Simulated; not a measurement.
# Rhenium, beta-Sn type under PBE: structure, energy and stiffness, part 2 of 2

Aim: take rhenium in the beta-Sn type structure, relax it, solve it on a dense k-mesh, switch on spin-orbit coupling, then scale the cell to 7 volumes from 88 to 112 % of the relaxed one and try a fit of the equation of state. The k-meshes are 13×13×9 for the relaxation; 24×24×12 for the dense run; 15×15×7 for spin-orbit coupling; 17×17×8 for the volumes.

DFT, PBE, plane waves (420 eV) with PAW, scalar-relativistic. The steps go on from the part before.

## (4) With spin-orbit coupling

Input file input.yaml:

```yaml
crystal:
  lattice:
    - [-1.8664054811, 1.5334497129, 1.3681013643]
    - [1.5334497129, -1.8664054811, 1.3681013643]
    - [3.4557394981, 3.4557394981, -1.9779104635]
  atoms:
    - { symbol: Re, position: [0.9583475155, 0.0416524845, 0.0] }
    - { symbol: Re, position: [0.7916524845, 0.2083475155, 0.5] }
hamiltonian:
  xc: pbe
  pseudopotentials:
    kind: paw_fr
    paw:
      Re: "pseudopotentials/Re.paw"
basis:
  ecutwfc: 420
  fft_grid_basis: typed
kpoints:
  mp_grid: { grid: [15, 15, 7], shift: [0, 0, 0] }
magnetization:
  noncollinear: true
  spin_orbit: true
scf:
  occupations: { method: fermi_dirac, width: 0.1 }
```

The run is started by

```console
> dft run input.yaml --threads 1 --pin off --max-ram 3584MiB --backend cpu --events-out ev --progress --plain --runs-dir out
```

Log, cut to the lines that bear on the results:

```text
[...]
Pseudopotentials: kind: paw_fr
Pseudopotential: Re, paw_fr, valence charge 15, recommended cutoff 420 eV (normal), <dir>
Functional definition: PBE
[...]
non-collinear run that drives no moment, with spin-orbit: no starting moment large enough to seed its density (crystal.atoms[].spin), no starting occupations that ask for one, no magnetisation constraint and no magnetic field, so the semilocal B_xc is pinned to zero
Crystal: 2 atoms, lattice volume = 29.909 Å³
Basis set: ecut = 420 eV, 579 PW (Γ)
Bands: 38, of which v1, the nominal top of the filled ones, is band 30 counted from 1 (29 counted from 0)
Symmetry: 4 space group operations + 4 with time reversal
Magnetic group: BNS 15.86 (UNI 93), of the structure as read, at distance tolerance 3.1e-5 Å
k-points: 424 of 1575
Projection manifold: j_resolved (fully-relativistic pseudo-atomic orbitals)
[...]
SCF iter   1: F=—  HF=-21790.400446 eV  |F-HF|=—  |Δ(HF+E_count)|=         —  Δρ=6.05e-2  dr2=1.03e0  dr2_m=0.00e0 (ungated)  ethr=3.10e-3  |M|=0.00e0 ∫|m|=0.00e0 μB  |m|>n=0.0e0 m-floor=0.0e0 τ_xc=0.0e0  β_m=0.30  ⟨swp⟩=5.7  Hψ=35782  notcnv=0  defer=12
[...]
SCF iter   6: F=-21790.020490 eV  HF=-21790.020490 eV  |F-HF|=1.59e-8  |Δ(HF+E_count)|=   8.26e-8  Δρ=1.19e-5  dr2=3.01e-8  dr2_m=0.00e0 (ungated)  ethr=3.33e-10  |M|=0.00e0 ∫|m|=0.00e0 μB  |m|>n=0.0e0 m-floor=0.0e0 τ_xc=0.0e0  ⟨swp⟩=3.0  Hψ=18338  notcnv=0
[...]
SCF converged after 6 iterations
Magnetization: |M| = 0.0000 μB,  M = (+0.0000, +0.0000, +0.0000) μB
Absolute magnetization: 0.0000 μB (∫|m|)
  site 0: m = (+0.0000, +0.0000, +0.0000) μB, |m| = 0.0000 μB  (R = 1.14 Å)
  site 1: m = (+0.0000, +0.0000, +0.0000) μB, |m| = 0.0000 μB  (R = 1.14 Å)
Free energy (F): -21790.020490 eV
[...]
E sigma→0 (E₀):  -21789.994885 eV
Entropy (-TS):   -0.051211 eV (-25.605 meV/atom)
Fermi energy:    23.588649 eV
[...]
```

Wall time 63 s (1 thread of Intel Xeon Platinum 8259CL at 2.50GHz (Skylake/Cascade Lake), shared host); peak memory 0.98 GiB.

With and without spin-orbit coupling:

|  | scalar-relativistic | with spin-orbit coupling |
| --- | --- | --- |
| k-mesh | 24×24×12 | 15×15×7 |
| gap on the mesh | none (levels filled in part) | none (levels filled in part) |

The meshes differ, so small differences between the columns need not come from spin-orbit coupling.

## (5) The cell scaled to 88 % of its volume

Input file input.yaml:

```yaml
crystal:
  lattice:
    - [-1.7885464567, 1.4694802809, 1.3110296087]
    - [1.4694802809, -1.7885464567, 1.3110296087]
    - [3.3115797704, 3.3115797704, -1.8953998941]
  atoms:
    - { symbol: Re, position: [0.9583475155, 0.0416524845, 0.0] }
    - { symbol: Re, position: [0.7916524845, 0.2083475155, 0.5] }
hamiltonian:
  xc: pbe
  pseudopotentials:
    kind: paw
    paw:
      Re: "pseudopotentials/Re.paw"
basis:
  ecutwfc: 420
  fft_grid_basis: typed
kpoints:
  mp_grid: { grid: [17, 17, 8], shift: [0, 0, 0] }
magnetization:
  spin_polarized: false
scf:
  occupations: { method: fermi_dirac, width: 0.1 }
  lower_state_search: "off"
output:
  stress: true
```

The run is started by

```console
> dft run input.yaml --threads 1 --pin off --max-ram 3584MiB --backend cpu --events-out ev --progress --plain --runs-dir out
```

Log, cut to the lines that bear on the results:

```text
[...]
Pseudopotentials: kind: paw
Pseudopotential: Re, paw, valence charge 15, recommended cutoff 420 eV (normal), <dir>
Functional definition: PBE
[...]
Crystal: 2 atoms, lattice volume = 26.320 Å³
Basis set: ecut = 420 eV, 537 PW (Γ)
Bands: 19, of which v1, the nominal top of the filled ones, is band 15 counted from 1 (14 counted from 0)
Symmetry: 4 space group operations
Space group: C2/c (ITA 15), of the structure as read, at distance tolerance 3.0e-5 Å
k-points: 621 of 2312
[...]
SCF iter   1: F=—  HF=-21735.560647 eV  |F-HF|=—  |Δ(HF+E_count)|=         —  Δρ=8.61e-3  dr2=6.16e-3  ethr=1.77e-3  ⟨swp⟩=5.4  Hψ=54998  notcnv=0
[...]
SCF iter   6: F=-21735.563518 eV  HF=-21735.563518 eV  |F-HF|=6.08e-10  |Δ(HF+E_count)|=   3.95e-8  Δρ=4.98e-6  dr2=2.13e-9  ethr=1.96e-10  ⟨swp⟩=2.0  Hψ=40669  notcnv=0
[...]
SCF converged after 6 iterations
Free energy (F): -21735.563518 eV
[...]
E sigma→0 (E₀):  -21735.539423 eV
Entropy (-TS):   -0.048189 eV (-24.094 meV/atom)
Fermi energy:    27.283840 eV
[...]
--- Stress (GPa, compression-positive) ---
       61.735904       0.032935       0.061338
        0.032935      61.735904       0.061338
        0.061338       0.061338      61.430785
  P = ⅓ Tr σ = 61.6342 GPa (616.342 kbar)
```

Wall time 20 s (1 thread of Intel Xeon Platinum 8259CL at 2.50GHz (Skylake/Cascade Lake), shared host); peak memory 0.69 GiB.

## (6) The cell scaled to 92 % of its volume

Changes to input.yaml since step 5:

```diff
@@ -2,5 +2,5 @@
   lattice:
-    - [-1.7885464567, 1.4694802809, 1.3110296087]
-    - [1.4694802809, -1.7885464567, 1.3110296087]
-    - [3.3115797704, 3.3115797704, -1.8953998941]
+    - [-1.8152451161, 1.4914160564, 1.3306001001]
+    - [1.4914160564, -1.8152451161, 1.3306001001]
+    - [3.3610136222, 3.3610136222, -1.9236936161]
   atoms:
```

The run is started by

```console
> dft run input.yaml --threads 1 --pin off --max-ram 3584MiB --backend cpu --events-out ev --progress --plain --runs-dir out
```

Log, cut to the lines that bear on the results:

```text
[...]
Pseudopotentials: kind: paw
Pseudopotential: Re, paw, valence charge 15, recommended cutoff 420 eV (normal), <dir>
Functional definition: PBE
[...]
Crystal: 2 atoms, lattice volume = 27.516 Å³
Basis set: ecut = 420 eV, 549 PW (Γ)
Bands: 19, of which v1, the nominal top of the filled ones, is band 15 counted from 1 (14 counted from 0)
Symmetry: 4 space group operations
Space group: C2/c (ITA 15), of the structure as read, at distance tolerance 3.0e-5 Å
k-points: 621 of 2312
[...]
SCF iter   1: F=—  HF=-21735.923647 eV  |F-HF|=—  |Δ(HF+E_count)|=         —  Δρ=8.32e-3  dr2=6.26e-3  ethr=1.77e-3  ⟨swp⟩=5.4  Hψ=53938  notcnv=0
[...]
SCF iter   6: F=-21735.926743 eV  HF=-21735.926743 eV  |F-HF|=1.82e-11  |Δ(HF+E_count)|=  6.33e-10  Δρ=1.82e-6  dr2=2.55e-10  ethr=3.96e-11  ⟨swp⟩=2.0  Hψ=36218  notcnv=0
[...]
SCF converged after 6 iterations
Free energy (F): -21735.926743 eV
[...]
E sigma→0 (E₀):  -21735.901412 eV
Entropy (-TS):   -0.050663 eV (-25.332 meV/atom)
Fermi energy:    25.932548 eV
[...]
--- Stress (GPa, compression-positive) ---
       36.643033       0.054788       0.056874
        0.054788      36.643033       0.056874
        0.056874       0.056874      36.371482
  P = ⅓ Tr σ = 36.5525 GPa (365.525 kbar)
```

Wall time 21 s (1 thread of Intel Xeon Platinum 8259CL at 2.50GHz (Skylake/Cascade Lake), shared host); peak memory 0.7 GiB.

## (7) The cell scaled to 96 % of its volume

Changes to input.yaml since step 6:

```diff
@@ -2,5 +2,5 @@
   lattice:
-    - [-1.8152451161, 1.4914160564, 1.3306001001]
-    - [1.4914160564, -1.8152451161, 1.3306001001]
-    - [3.3610136222, 3.3610136222, -1.9236936161]
+    - [-1.8411806932, 1.512724879, 1.3496112414]
+    - [1.512724879, -1.8411806932, 1.3496112414]
+    - [3.4090345904, 3.4090345904, -1.9511786668]
   atoms:
```

The run is started by

```console
> dft run input.yaml --threads 1 --pin off --max-ram 3584MiB --backend cpu --events-out ev --progress --plain --runs-dir out
```

Log, cut to the lines that bear on the results:

```text
[...]
Pseudopotentials: kind: paw
Pseudopotential: Re, paw, valence charge 15, recommended cutoff 420 eV (normal), <dir>
Functional definition: PBE
[...]
Crystal: 2 atoms, lattice volume = 28.712 Å³
Basis set: ecut = 420 eV, 573 PW (Γ)
Bands: 19, of which v1, the nominal top of the filled ones, is band 15 counted from 1 (14 counted from 0)
Symmetry: 4 space group operations
Space group: C2/c (ITA 15), of the structure as read, at distance tolerance 3.1e-5 Å
k-points: 621 of 2312
[...]
SCF iter   1: F=—  HF=-21736.118092 eV  |F-HF|=—  |Δ(HF+E_count)|=         —  Δρ=7.99e-3  dr2=6.14e-3  ethr=1.77e-3  ⟨swp⟩=5.3  Hψ=52973  notcnv=0
[...]
SCF iter   6: F=-21736.121535 eV  HF=-21736.121535 eV  |F-HF|=5.82e-11  |Δ(HF+E_count)|=   2.67e-9  Δρ=2.48e-6  dr2=4.89e-10  ethr=4.47e-11  ⟨swp⟩=2.0  Hψ=36251  notcnv=0
[...]
SCF converged after 6 iterations
Free energy (F): -21736.121535 eV
[...]
E sigma→0 (E₀):  -21736.094970 eV
Entropy (-TS):   -0.053130 eV (-26.565 meV/atom)
Fermi energy:    24.689648 eV
[...]
--- Stress (GPa, compression-positive) ---
       16.421987       0.034226       0.050591
        0.034226      16.421987       0.050591
        0.050591       0.050591      16.201118
  P = ⅓ Tr σ = 16.3484 GPa (163.484 kbar)
```

Wall time 23 s (1 thread of Intel Xeon Platinum 8259CL at 2.50GHz (Skylake/Cascade Lake), shared host); peak memory 0.7 GiB.

## (8) The cell scaled to 100 % of its volume

Changes to input.yaml since step 7:

```diff
@@ -2,5 +2,5 @@
   lattice:
-    - [-1.8411806932, 1.512724879, 1.3496112414]
-    - [1.512724879, -1.8411806932, 1.3496112414]
-    - [3.4090345904, 3.4090345904, -1.9511786668]
+    - [-1.8664054811, 1.5334497129, 1.3681013643]
+    - [1.5334497129, -1.8664054811, 1.3681013643]
+    - [3.4557394981, 3.4557394981, -1.9779104635]
   atoms:
```

The run is started by

```console
> dft run input.yaml --threads 1 --pin off --max-ram 3584MiB --backend cpu --events-out ev --progress --plain --runs-dir out
```

Log, cut to the lines that bear on the results:

```text
[...]
Pseudopotentials: kind: paw
Pseudopotential: Re, paw, valence charge 15, recommended cutoff 420 eV (normal), <dir>
Functional definition: PBE
[...]
Crystal: 2 atoms, lattice volume = 29.909 Å³
Basis set: ecut = 420 eV, 579 PW (Γ)
Bands: 19, of which v1, the nominal top of the filled ones, is band 15 counted from 1 (14 counted from 0)
Symmetry: 4 space group operations
Space group: C2/c (ITA 15), of the structure as read, at distance tolerance 3.1e-5 Å
k-points: 621 of 2312
[...]
SCF iter   1: F=—  HF=-21736.176897 eV  |F-HF|=—  |Δ(HF+E_count)|=         —  Δρ=7.67e-3  dr2=6.00e-3  ethr=1.77e-3  ⟨swp⟩=5.1  Hψ=52130  notcnv=0
[...]
SCF iter   6: F=-21736.180658 eV  HF=-21736.180658 eV  |F-HF|=4.37e-11  |Δ(HF+E_count)|=  3.24e-10  Δρ=3.00e-6  dr2=7.80e-10  ethr=6.04e-11  ⟨swp⟩=2.0  Hψ=38215  notcnv=0
[...]
SCF converged after 6 iterations
Free energy (F): -21736.180658 eV
[...]
E sigma→0 (E₀):  -21736.152859 eV
Entropy (-TS):   -0.055597 eV (-27.798 meV/atom)
Fermi energy:    23.542792 eV
[...]
--- Stress (GPa, compression-positive) ---
        0.127441      -0.010667       0.039355
       -0.010667       0.127441       0.039355
        0.039355       0.039355      -0.022542
  P = ⅓ Tr σ = 0.0774 GPa (0.774 kbar)
```

Wall time 19 s (1 thread of Intel Xeon Platinum 8259CL at 2.50GHz (Skylake/Cascade Lake), shared host); peak memory 0.71 GiB.

## (9) The cell scaled to 104 % of its volume

Changes to input.yaml since step 8:

```diff
@@ -2,5 +2,5 @@
   lattice:
-    - [-1.8664054811, 1.5334497129, 1.3681013643]
-    - [1.5334497129, -1.8664054811, 1.3681013643]
-    - [3.4557394981, 3.4557394981, -1.9779104635]
+    - [-1.8909662645, 1.5536289969, 1.3861047627]
+    - [1.5536289969, -1.8909662645, 1.3861047627]
+    - [3.5012149697, 3.5012149697, -2.003938586]
   atoms:
```

The run is started by

```console
> dft run input.yaml --threads 1 --pin off --max-ram 3584MiB --backend cpu --events-out ev --progress --plain --runs-dir out
```

Log, cut to the lines that bear on the results:

```text
[...]
Pseudopotentials: kind: paw
Pseudopotential: Re, paw, valence charge 15, recommended cutoff 420 eV (normal), <dir>
Functional definition: PBE
[...]
Crystal: 2 atoms, lattice volume = 31.105 Å³
Basis set: ecut = 420 eV, 603 PW (Γ)
Bands: 19, of which v1, the nominal top of the filled ones, is band 15 counted from 1 (14 counted from 0)
Symmetry: 4 space group operations
Space group: C2/c (ITA 15), of the structure as read, at distance tolerance 3.1e-5 Å
k-points: 621 of 2312
[...]
SCF iter   1: F=—  HF=-21736.126466 eV  |F-HF|=—  |Δ(HF+E_count)|=         —  Δρ=7.36e-3  dr2=5.80e-3  ethr=1.77e-3  ⟨swp⟩=5.0  Hψ=50951  notcnv=0
[...]
SCF iter   6: F=-21736.130608 eV  HF=-21736.130608 eV  |F-HF|=2.18e-11  |Δ(HF+E_count)|=   3.46e-9  Δρ=3.10e-6  dr2=9.26e-10  ethr=5.94e-11  ⟨swp⟩=1.9  Hψ=38417  notcnv=0
[...]
SCF converged after 6 iterations
Free energy (F): -21736.130608 eV
[...]
E sigma→0 (E₀):  -21736.101544 eV
Entropy (-TS):   -0.058129 eV (-29.064 meV/atom)
Fermi energy:    22.481276 eV
[...]
--- Stress (GPa, compression-positive) ---
      -12.983402      -0.071911       0.023013
       -0.071911     -12.983402       0.023013
        0.023013       0.023013     -13.048548
  P = ⅓ Tr σ = -13.0051 GPa (-130.051 kbar)
```

Run time: 24 s. Hardware: 1 thread of Intel Xeon Platinum 8259CL at 2.50GHz (Skylake/Cascade Lake), shared host; peak memory 0.72 GiB.

## (10) The cell scaled to 108 % of its volume

Changes to input.yaml since step 9:

```diff
@@ -2,5 +2,5 @@
   lattice:
-    - [-1.8909662645, 1.5536289969, 1.3861047627]
-    - [1.5536289969, -1.8909662645, 1.3861047627]
-    - [3.5012149697, 3.5012149697, -2.003938586]
+    - [-1.9149050876, 1.5732972747, 1.4036522554]
+    - [1.5732972747, -1.9149050876, 1.4036522554]
+    - [3.5455388519, 3.5455388519, -2.0293075904]
   atoms:
```

The run is started by

```console
> dft run input.yaml --threads 1 --pin off --max-ram 3584MiB --backend cpu --events-out ev --progress --plain --runs-dir out
```

Log, cut to the lines that bear on the results:

```text
[...]
Pseudopotentials: kind: paw
Pseudopotential: Re, paw, valence charge 15, recommended cutoff 420 eV (normal), <dir>
Functional definition: PBE
[...]
Crystal: 2 atoms, lattice volume = 32.301 Å³
Basis set: ecut = 420 eV, 615 PW (Γ)
Bands: 19, of which v1, the nominal top of the filled ones, is band 15 counted from 1 (14 counted from 0)
Symmetry: 4 space group operations
Space group: C2/c (ITA 15), of the structure as read, at distance tolerance 3.2e-5 Å
k-points: 621 of 2312
[...]
SCF iter   1: F=—  HF=-21735.988472 eV  |F-HF|=—  |Δ(HF+E_count)|=         —  Δρ=7.05e-3  dr2=5.52e-3  ethr=1.77e-3  ⟨swp⟩=4.9  Hψ=50251  notcnv=0
[...]
SCF iter   6: F=-21735.992887 eV  HF=-21735.992887 eV  |F-HF|=6.55e-11  |Δ(HF+E_count)|=   3.52e-9  Δρ=3.35e-6  dr2=1.17e-9  ethr=7.20e-11  ⟨swp⟩=1.9  Hψ=39169  notcnv=0
[...]
SCF converged after 6 iterations
Free energy (F): -21735.992887 eV
[...]
E sigma→0 (E₀):  -21735.962493 eV
Entropy (-TS):   -0.060788 eV (-30.394 meV/atom)
Fermi energy:    21.495777 eV
[...]
--- Stress (GPa, compression-positive) ---
      -23.499363      -0.142911       0.003041
       -0.142911     -23.499363       0.003041
        0.003041       0.003041     -23.473966
  P = ⅓ Tr σ = -23.4909 GPa (-234.909 kbar)
```

It took 27 s on 1 thread of Intel Xeon Platinum 8259CL at 2.50GHz (Skylake/Cascade Lake), shared host; peak memory 0.73 GiB.

## (11) The cell scaled to 112 % of its volume

Changes to input.yaml since step 10:

```diff
@@ -2,5 +2,5 @@
   lattice:
-    - [-1.9149050876, 1.5732972747, 1.4036522554]
-    - [1.5732972747, -1.9149050876, 1.4036522554]
-    - [3.5455388519, 3.5455388519, -2.0293075904]
+    - [-1.9382598904, 1.592485718, 1.420771653]
+    - [1.592485718, -1.9382598904, 1.420771653]
+    - [3.5887813923, 3.5887813923, -2.0540576831]
   atoms:
```

The run is started by

```console
> dft run input.yaml --threads 1 --pin off --max-ram 3584MiB --backend cpu --events-out ev --progress --plain --runs-dir out
```

Log, cut to the lines that bear on the results:

```text
[...]
Pseudopotentials: kind: paw
Pseudopotential: Re, paw, valence charge 15, recommended cutoff 420 eV (normal), <dir>
Functional definition: PBE
[...]
Crystal: 2 atoms, lattice volume = 33.498 Å³
Basis set: ecut = 420 eV, 663 PW (Γ)
Bands: 19, of which v1, the nominal top of the filled ones, is band 15 counted from 1 (14 counted from 0)
Symmetry: 4 space group operations
Space group: C2/c (ITA 15), of the structure as read, at distance tolerance 3.2e-5 Å
k-points: 621 of 2312
[...]
SCF iter   1: F=—  HF=-21735.780547 eV  |F-HF|=—  |Δ(HF+E_count)|=         —  Δρ=6.74e-3  dr2=5.22e-3  ethr=1.77e-3  ⟨swp⟩=4.9  Hψ=49810  notcnv=0
[...]
SCF iter   6: F=-21735.785060 eV  HF=-21735.785060 eV  |F-HF|=9.82e-11  |Δ(HF+E_count)|=   2.54e-9  Δρ=3.34e-6  dr2=1.23e-9  ethr=7.02e-11  ⟨swp⟩=2.0  Hψ=37462  notcnv=0
[...]
SCF converged after 6 iterations
Free energy (F): -21735.785060 eV
[...]
E sigma→0 (E₀):  -21735.753256 eV
Entropy (-TS):   -0.063609 eV (-31.804 meV/atom)
Fermi energy:    20.578242 eV
[...]
--- Stress (GPa, compression-positive) ---
      -31.895276      -0.218834      -0.018360
       -0.218834     -31.895276      -0.018360
       -0.018360      -0.018360     -31.779560
  P = ⅓ Tr σ = -31.8567 GPa (-318.567 kbar)
```

Run time: 21 s. Hardware: 1 thread of Intel Xeon Platinum 8259CL at 2.50GHz (Skylake/Cascade Lake), shared host; peak memory 0.75 GiB.

## (12) Energy and pressure against volume

All volumes keep the relaxed shape and fractional coordinates.

| V (Å³/atom) | E − E₀ (meV/atom) | P from the stress (GPa) | P from the fit (GPa) |
| --- | --- | --- | --- |
| 13.160 | 306.6 | 61.63 | 61.61 |
| 13.758 | 125.6 | 36.55 | 36.36 |
| 14.356 | 28.9 | 16.35 | 16.15 |
| 14.954 | -0.1 | 0.08 | -0.08 |
| 15.553 | 25.6 | -13.01 | -13.15 |
| 16.151 | 95.1 | -23.49 | -23.67 |
| 16.749 | 199.7 | -31.86 | -32.15 |

A third-order Birch-Murnaghan fit gives V₀ = 14.951 Å³/atom, B₀ = 364 GPa and B₀′ = 4.4; it misses no point by more than 0.10 meV/atom.

The fit is made to E(σ → 0), while the stress belongs to the free energy F; that is one source of the offset between the two pressures.

## (13) Results

What follows sums up all 2 parts.

| quantity | value |
| --- | --- |
| space group (spins left aside) | P6_3/mmc (No. 194) |
| conventional cell | a = 2.776 Å, c = 4.481 Å (c/a = 1.614) |
| volume | 14.954 Å³/atom |
| shortest distance | 2.754 Å |
| gap on the mesh | none (levels filled in part) |
| V₀, B₀, B₀′ | 14.951 Å³/atom, 364 GPa, 4.4 |

The relaxation shrank the cell by 3.2 % in volume. What began as beta-Sn type has relaxed into hcp. What follows belongs to that structure, not to the type named at the start. The mesh has less symmetry than the lattice, which may have let the distortion in. No gap shows: it is a metal or semimetal at this level. The total energy of the spin-orbit run lies -26.9 eV/atom from the scalar one, but the two kinds of run don't share a zero of energy: only differences within one kind count. B₀ comes out at 364 GPa, among the stiffest elements; letting shape and positions relax at each volume could only lower it.
